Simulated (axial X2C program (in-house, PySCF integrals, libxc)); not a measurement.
**All-electron X2C curves of WMg⁻ in the non-relativistic limit (speed of light times 100)**

What are the state, bond length, wavenumber and bond energy of WMg⁻?

Method: all-electron X2C, W dyall-av3z, Mg dyall-av3z; program: an in-house X2C program for linear molecules on PySCF integrals.

All values are calculated.

## 1. The job

task.json reads:

```json
{"zs": [74, 12], "q": -1, "bas": ["dyall-av3z", "dyall-av3z"], "levels": ["PBE0", "HF", "r2SCAN", "r2SCAN0"], "cc": false, "r0": 2.76, "npts": 10, "nst": 2, "ntry": 6, "opt": {"cfac": 100}}
```

Keys: zs atomic numbers; q charge; bas basis sets; levels methods (HF also brings MP2); cc coupled cluster on or off; r0 starting distance in Å; npts points asked for on the curve; nst determinants followed; ntry starts of the search; cfac factor on the speed of light (100 gives the non-relativistic limit).

The run is started by

```bash
> python so2c.py task.json out
```

The Hamiltonian is the X2C one with the speed of light multiplied by 100, which is the non-relativistic limit. Basis: W dyall-av3z contracted to [13s12p8d6f2g], Mg dyall-av3z contracted to [10s9p6d4f]; Gaussian nuclei, density fitting. Masses: W 183.951 u, Mg 23.985 u.

Notation: σ, π±, δ± give the projection m of an orbital's angular momentum (0, ±1, ±2), α and β its spin, Λ and M_S the sums; ω is the projection of a spinor's total angular momentum and Ω the sum. Logs are in hartree.

The results follow Hamiltonian by Hamiltonian and level by level.

## 2. Which state to follow

PBE0 moves the distance from 2.760 Å to 3.164 Å and compares determinants there.

Spin-free determinants:

| ΔE (eV) | state | open shells |
| --- | --- | --- |
| 0.00 | M_S = 5/2, Λ = 0 | beyond closed shells: σα, π+α, π-α, δ+α, δ-α |
| 0.29 | M_S = 7/2, Λ = 1 | beyond closed shells: 2 × σα, 2 × π+α, π-α, δ+α, δ-α |
| 0.32 | M_S = 7/2, Λ = 0 | beyond closed shells: 3 × σα, π+α, π-α, δ+α, δ-α |
| 0.42 | M_S = 5/2, Λ = 1 | beyond closed shells: 2 × σα, π+α, π+β, π-α, δ+α, δ-α |

## 3. PBE0, non-rel.

State followed: M_S = 5/2, Λ = 0 (beyond closed shells: σα, π+α, π-α, δ+α, δ-α). The scan is laid around 3.164 Å, a first estimate of the minimum, and this SCF restarts from the orbitals of the search.

Output at 3.164 Å:

```text
spin-free X2C-1e  PBE0
basis functions 244  fitting functions 1283  grid points 5082
iter        total energy     max residual
   1     -15491.135645474     1.71e-06
   2     -15491.135645474     2.52e-06
converged
one-electron -21725.74506209  Coulomb 6409.67153543  exact exchange -79.82136621  xc functional -243.75825048  nuclear repulsion 148.51749788
```

Along the bond, energies from the lowest point:

```
R (Å)  E (eV)  μ (D)  HOMO (eV)  LUMO (eV)  iterations
2.879  0.0570  -3.44       0.54       1.47          22
2.974  0.0220  -4.27       0.54       1.47          21
3.069  0.0043  -5.03       0.54       1.48          19
3.164  0.0000  -5.52       0.54       1.49           2
3.275  0.0081  -5.86       0.53       1.50          16
3.385  0.0241  -6.03       0.52       1.50          17
3.528  0.0533  -6.14       0.50       1.51          18
```

Dipoles are positive if Mg is the positive end and refer to the centre of mass.

Outer orbitals at the reference distance:

| symmetry | occupied | ε (eV) | atomic character |
| --- | --- | --- | --- |
| σβ | yes | -34.15 | 99% W p |
| π+β | yes | -34.11 | 100% W p |
| π-β | yes | -34.11 | 100% W p |
| σα | yes | -2.63 | 39% Mg s, 35% W d, 17% W s |
| σβ | yes | -2.05 | 64% Mg s, 15% W s, 11% W p |
| δ+α | yes | -1.84 | 99% W d |
| δ-α | yes | -1.84 | 99% W d |
| π+α | yes | -1.82 | 96% W d |
| π-α | yes | -1.82 | 96% W d |
| σα | yes | -1.57 | 61% W d, 23% W s, 12% Mg s |
| σα | yes | -0.32 | 28% W s, 26% Mg p, 20% W p |
| σβ | yes | 0.54 | 54% Mg p, 29% W s, 10% W p |
| σβ | no | 1.49 | 65% W p, 21% Mg p, 7% Mg s |
| σβ | no | 1.65 | 38% Mg p, 27% W s, 20% W p |
| σα | no | 1.67 | 74% W p, 15% Mg p, 8% Mg s |
| π+β | no | 1.68 | 98% W p |

PBE0 fields in the half plane through the axis: z from -2.4 to 5.4 Å across, distance from the axis 0.15 to 2.25 Å upwards; W lies at z = 0 and Mg at z = 3.164 Å; the ELF is damped to zero where the density is low.

log10 density (e/bohr³). Ten even steps from '0' (-3.38 ) to '9' (1.81 ):
```
000011111111100000111100000
000111112111111111111111100
001112222222211111222111110
011122333332222222222221111
111223344433222222222222111
112233455544332223333322211
112234567654333334664322211
112335689865333335776432221
```

ELF. Ten even steps from ' ' (0.05 ) to '@' (0.99 ):
```
..::--------------::::::::..    ....--++**######**++--
::----------------------::::::::::==++##%%@@@@@@%%%%**
--====--------::::::::----------==++##%%@@@@@@@@@@@@%%
======----::::::::::::::--====++++++++**%%@@@@@@@@@@@@
======--::::----==--::::--==++**==..    ::**@@@@@@@@@@
++==----::--==******==::::==**++            ##@@@@@@@@
++==--::::==**--::--**==::==**--  --####==  ::@@@@@@@@
++==--::::++++++::++++==::==**..  ####**%%  ..%%@@@@@@
```

Re = 3.148 Å, ωe = 122.8 cm⁻¹, ωexe = 2.15 cm⁻¹, Be = 0.08017 cm⁻¹, De = 0.619 eV, μ = -5.45 D.

## 4. HF, non-rel.

Output at 3.164 Å:

```text
spin-free X2C-1e  HF
basis functions 244  fitting functions 1283  grid points 5082
iter        total energy     max residual
   1     -15486.841493628     2.10e-01
   2     -15486.879198309     1.85e-02
   3     -15486.882069129     2.16e-02
   4     -15486.884582939     1.71e-03
   5     -15486.885622740     9.93e-04
   6     -15486.886344555     7.90e-04
   7     -15486.886892411     8.58e-04
   8     -15486.887539930     8.92e-04
   9     -15486.887712126     9.01e-04
  10     -15486.886652689     7.78e-04
  11     -15486.886751844     7.22e-04
  12     -15486.886927341     6.70e-04
  13     -15486.887139737     6.41e-04
  14     -15486.887301564     6.31e-04
  15     -15486.887717015     5.71e-04
  16     -15486.888219740     3.02e-04
  17     -15486.888182864     4.46e-04
  18     -15486.888302466     8.86e-05
  19     -15486.888312876     4.12e-05
  20     -15486.888310343     1.26e-04
  21     -15486.888311247     8.61e-05
  22     -15486.888310230     7.65e-05
  23     -15486.888311490     1.20e-05
  24     -15486.888311440     2.54e-05
  25     -15486.888311696     6.82e-06
  26     -15486.888311718     2.17e-06
  27     -15486.888311722     1.56e-06
  28     -15486.888311724     7.95e-07
converged
one-electron -21723.22478241  Coulomb 6407.36553975  exact exchange -319.54656695  xc functional 0.00000000  nuclear repulsion 148.51749788
```

No constants are quoted: the lowest point is the long end of the scan.

## 5. r2SCAN, non-rel.

The SCF at the reference distance of 3.164 Å:

```text
spin-free X2C-1e  r2SCAN
basis functions 244  fitting functions 1283  grid points 5082
iter        total energy     max residual
   1     -15491.573545516     8.01e-02
   2     -15491.577196050     8.91e-03
   3     -15491.576563188     1.37e-02
   4     -15491.577621751     6.89e-04
   5     -15491.577647553     6.26e-04
   6     -15491.577687335     3.58e-04
   7     -15491.577702397     1.14e-04
   8     -15491.577708349     7.31e-05
   9     -15491.577713636     5.73e-05
  10     -15491.577719588     5.87e-05
  11     -15491.577722976     4.65e-05
  12     -15491.577725963     2.96e-05
  13     -15491.577728078     2.71e-05
  14     -15491.577728765     1.18e-05
  15     -15491.577728832     2.24e-06
  16     -15491.577728835     1.14e-06
  17     -15491.577728836     3.13e-07
converged
one-electron -21724.62022543  Coulomb 6408.52923223  exact exchange 0.00000000  xc functional -324.00423352  nuclear repulsion 148.51749788
```

Re = 3.081 Å, ωe = 135.6 cm⁻¹, Be = 0.08372 cm⁻¹, De = 0.666 eV, μ = -3.50 D.

## 6. r2SCAN0, non-rel.

The SCF at the reference distance of 3.164 Å:

```text
spin-free X2C-1e  r2SCAN0
basis functions 244  fitting functions 1283  grid points 5082
iter        total energy     max residual
   1     -15491.623675587     7.28e-02
   2     -15491.626612272     4.98e-03
   3     -15491.626236178     9.09e-03
   4     -15491.627045974     2.97e-04
   5     -15491.627064068     2.12e-04
   6     -15491.627071420     1.65e-04
   7     -15491.627075092     3.94e-05
   8     -15491.627075950     2.53e-05
   9     -15491.627076052     1.01e-05
  10     -15491.627076086     5.72e-06
  11     -15491.627076095     2.74e-06
  12     -15491.627076100     1.86e-06
  13     -15491.627076104     1.82e-06
  14     -15491.627076108     1.85e-06
  15     -15491.627076114     1.83e-06
  16     -15491.627076138     1.79e-06
  17     -15491.627076175     1.52e-06
  18     -15491.627076209     6.69e-07
  19     -15491.627076214     2.85e-07
  20     -15491.627076215     1.25e-07
converged
one-electron -21726.64609613  Coulomb 6410.62891321  exact exchange -79.83868389  xc functional -244.28870729  nuclear repulsion 148.51749788
```

No constants are quoted: only 4 points converged.

## 7. MP2, non-rel.

Correlated methods: 17 electrons correlated (frozen shells, counted by type: W 4 s, 3 p, 2 d, 1 f; Mg 2 s, 1 p), 389 virtual spinors in MP2.

MP2: No constants are quoted: the lowest point is the long end of the scan.

## 8. A higher determinant, non-rel.

State: M_S = 7/2, Λ = 1 (beyond closed shells: 2 × σα, 2 × π+α, π-α, δ+α, δ-α).

Output at the reference distance:

```text
spin-free X2C-1e  PBE0
basis functions 244  fitting functions 1283  grid points 5082
iter        total energy     max residual
   1     -15491.124942427     8.01e-06
   2     -15491.124942447     8.77e-06
   3     -15491.124942453     4.25e-06
   4     -15491.124942459     3.53e-06
   5     -15491.124942464     1.01e-06
   6     -15491.124942464     3.67e-07
converged
one-electron -21723.70941795  Coulomb 6407.64736548  exact exchange -79.82809051  xc functional -243.75229737  nuclear repulsion 148.51749788
```

| R (Å) | E above the lowest PBE0 point (eV) |
| --- | --- |
| 2.879 | 0.259 |
| 2.974 | 0.254 |
| 3.069 | 0.267 |
| 3.164 | 0.291 |
| 3.275 | 0.331 |
| 3.385 | 0.376 |
| 3.528 | 0.437 |

Re = 2.952 Å, ωe = 157.4 cm⁻¹, Be = 0.09117 cm⁻¹, μ = -4.59 D. Te = 0.25 eV.

## 9. The non-rel. curves together

Energy (eV) of the followed determinant, non-rel., from each level's lowest point:

```
R (Å)   PBE0     HF  MP2 (spin-contaminated)  r2SCAN  r2SCAN0
2.879  0.057  0.240                    0.075   0.034      n/a
2.974  0.022  0.163                    0.040   0.009      n/a
3.069  0.004  0.107                    0.021   0.000      n/a
3.164  0.000  0.067                    0.011   0.004    0.000
3.275  0.008  0.036                    0.006   0.020    0.005
3.385  0.024  0.015                    0.004   0.042    0.017
3.528  0.053  0.000                    0.000   0.077    0.042
```

Time for the job: 6.2 min (1 thread of Arm Neoverse N1, shared host).

## 10. Results

Lowest determinant that the search found at its distance, non-rel.: M_S = 5/2, Λ = 0 (beyond closed shells: σα, π+α, π-α, δ+α, δ-α).

| Hamiltonian | level | Re (Å) | ωe (cm⁻¹) | De (eV) |
| --- | --- | --- | --- | --- |
| non-rel. | PBE0 | 3.148 | 122.8 | 0.619 |
| non-rel. | r2SCAN | 3.081 | 135.6 | 0.666 |

No constants: non-rel. HF (the lowest point is the long end of the scan); non-rel. MP2 (the lowest point is the long end of the scan); non-rel. r2SCAN0 (only 4 points converged).

Time per point (s) on 1 thread of Arm Neoverse N1, shared host (non-rel. runs); the times are rough: PBE0 2.3, r2SCAN 2.8.

**Reading.** Bond lengths run from 3.081 Å (non-rel. r2SCAN) to 3.148 Å (non-rel. PBE0). The highest occupied level is positive at the mean-field levels quoted, so the basis may hold the extra electron and these numbers are no safe properties of the anion.

De refers to W- + Mg, each in the lowest determinant found, which need not be this curve's own limit. Each curve is one determinant whose occupation by symmetry is held fixed; it was picked as the lowest of a PBE0 search that is not exhaustive. Dissociation energies refer to the lowest single-determinant-based atoms at the same level and basis. The meta-GGAs lack a current-density term, which matters for open shells with orbital currents, atoms included. With several unpaired electrons one determinant need not be a pure state. The spin-free determinant is spin-contaminated at some levels. These are model numbers, with the speed of light changed.

Time and hardware: 7 timed runs behind this (inputs of 2 atoms; 1 unconverged or failed) lasted 13 s to 2.4 min of wall time each (median 20 s), on one thread of Arm Neoverse N1. The machines were shared, so the times are rough.
